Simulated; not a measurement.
# Ti3AlN: the cost of one run

Program: an electronic-structure code. Level of theory: DFT PBE, scalar-relativistic, plane waves, PAW, unless a step names another level. These are calculated values, not measurements.

### Step 1. The system as given

Symmetry: Pm-3m, No. 221, cubic system. The conventional cell has a = 4.127 Å, b = 4.127 Å, c = 4.127 Å, α = 90.00°, β = 90.00°, γ = 90.00°. Around Ti (site symmetry 4/mmm) lie 2 N at 2.06 Å. Al (site symmetry m-3m) has 12 Ti at 2.92 Å as nearest neighbours. N (site symmetry m-3m) has 6 Ti at 2.06 Å as nearest neighbours.

As a file:

```cif
data_structure
_symmetry_space_group_name_H-M 'Pm-3m'
_symmetry_Int_Tables_number 221
_cell_length_a 4.1266
_cell_length_b 4.1266
_cell_length_c 4.1266
_cell_angle_alpha 90.000
_cell_angle_beta 90.000
_cell_angle_gamma 90.000
_cell_volume 70.27
loop_
_atom_site_label
_atom_site_type_symbol
_atom_site_symmetry_multiplicity
_atom_site_Wyckoff_symbol
_atom_site_fract_x
_atom_site_fract_y
_atom_site_fract_z
_atom_site_occupancy
Ti1 Ti 3 c 0.00000 0.50000 0.50000 1
Al1 Al 1 a 0.00000 0.00000 0.00000 1
N1 N 1 b 0.50000 0.50000 0.50000 1
```

The cell was relaxed beforehand at this level, from a database cell with other species swapped in; it needn't be the stable form of this composition. At a tolerance of 0.05 Å it has space group Pm-3m (No. 221); it has 14.05 Å³/atom, an uncorrected energy of -0.95 eV/atom over the elements.

### Step 2. Static run: bands, density of states and charges

input.yaml

```yaml
crystal:
  lattice:
    - [4.1266362363, 0.0, 0.0]
    - [0.0, 4.1266362363, 0.0]
    - [0.0, 0.0, 4.1266362363]
  atoms:
    - { symbol: Ti, position: [0.0, 0.5, 0.5] }
    - { symbol: Ti, position: [0.5, 0.5, 0.0] }
    - { symbol: Ti, position: [0.5, 0.0, 0.5] }
    - { symbol: Al, position: [0.0, 0.0, 0.0] }
    - { symbol: "N", position: [0.5, 0.5, 0.5] }
basis:
  ecutwfc: 420
kpoints:
  mp_grid: { grid: [10, 10, 10] }
  band_path:
    path:
      - [[0.0, 0.0, 0.0], [0.0, 0.5, 0.0], [0.5, 0.5, 0.0], [0.0, 0.0, 0.0], [0.5, 0.5, 0.5], [0.0, 0.5, 0.0]]
      - [[0.5, 0.5, 0.5], [0.5, 0.5, 0.0]]
    npoints: 14
hamiltonian:
  xc: pbe
scf:
  occupations: { method: gaussian, width: 0.1 }
  n_extra_bands: 12
output:
  forces: true
  stress: true
  eigenvalues: true
  populations: true
  dos: { projected: true, de: 0.02, nscf_kmesh: { grid: [12, 12, 12] } }
  bader: true
  write_density: true
  write_potential: true
  elf: true
  volumetric_format: npy
```

Launch:

```bash
$ dft run input.yaml --threads 1 --pin off --max-ram 2560MiB --backend cpu --events-out ev --progress --plain --runs-dir out
```

What time and memory should one allow on 1 thread of Intel Xeon 6975P-C (Granite Rapids), shared host?

About 37 s, with a peak of 0.45 GiB.
